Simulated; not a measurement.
**GaSiHCl (quartet): relaxing a cheap start**

Program: an electronic-structure code, Gaussian basis. Level of theory: UKS PBE0/def2-TZVP. These are calculated values, not measurements.

## Step 1: The system as given

4 atoms, charge 0, spin multiplicity 4.

Atoms are counted from 1 here; the program's logs count them from 0.

Bond lengths: Cl1–Ga2 2.117 Å, Ga2–Si3 2.411 Å, Ga2–H4 1.662 Å. Angles: Cl1–Ga2–Si3 127.8°, Cl1–Ga2–H4 107.6°, Si3–Ga2–H4 124.6°.

Geometry (Å):

```xyz
4
ClGaHSi
Cl   -1.8577   -0.4479   -0.0050
Ga    0.0579    0.4544    0.0042
Si    2.2070   -0.6381   -0.0047
H    -0.1621    2.1016    0.0191
```

The start was built by rule and, where that kept it together, relaxed with GFN2-xTB. Sticks and bond lists go by distance. No spin-orbit coupling is included. 

## Step 2: Relaxation

in.yaml

```yaml
crystal:
  periodic: [false, false, false]
  atoms:
    - {symbol: Cl, position_ang: [-1.857665, -0.447873, -0.005021]}
    - {symbol: Ga, position_ang: [0.057933, 0.454393, 0.004167]}
    - {symbol: Si, position_ang: [2.206973, -0.638103, -0.004689]}
    - {symbol: H, position_ang: [-0.162127, 2.101561, 0.019052]}
basis:
  gaussian: {orbitals: def2-TZVP}
magnetization: {spin_polarized: true, initial_magnetization: 3}
hamiltonian: {xc: pbe0}
relax: {f_tol: 0.004, max_steps: 80}
```

Run with:

```bash
dft run in.yaml --threads 1 --pin off --events-out ev --progress --plain --max-ram 2176MiB
```

Q: Estimate wall time and peak memory on 1 thread of Arm Neoverse V1, shared host.

About 49 s, with a peak of 0.37 GiB.
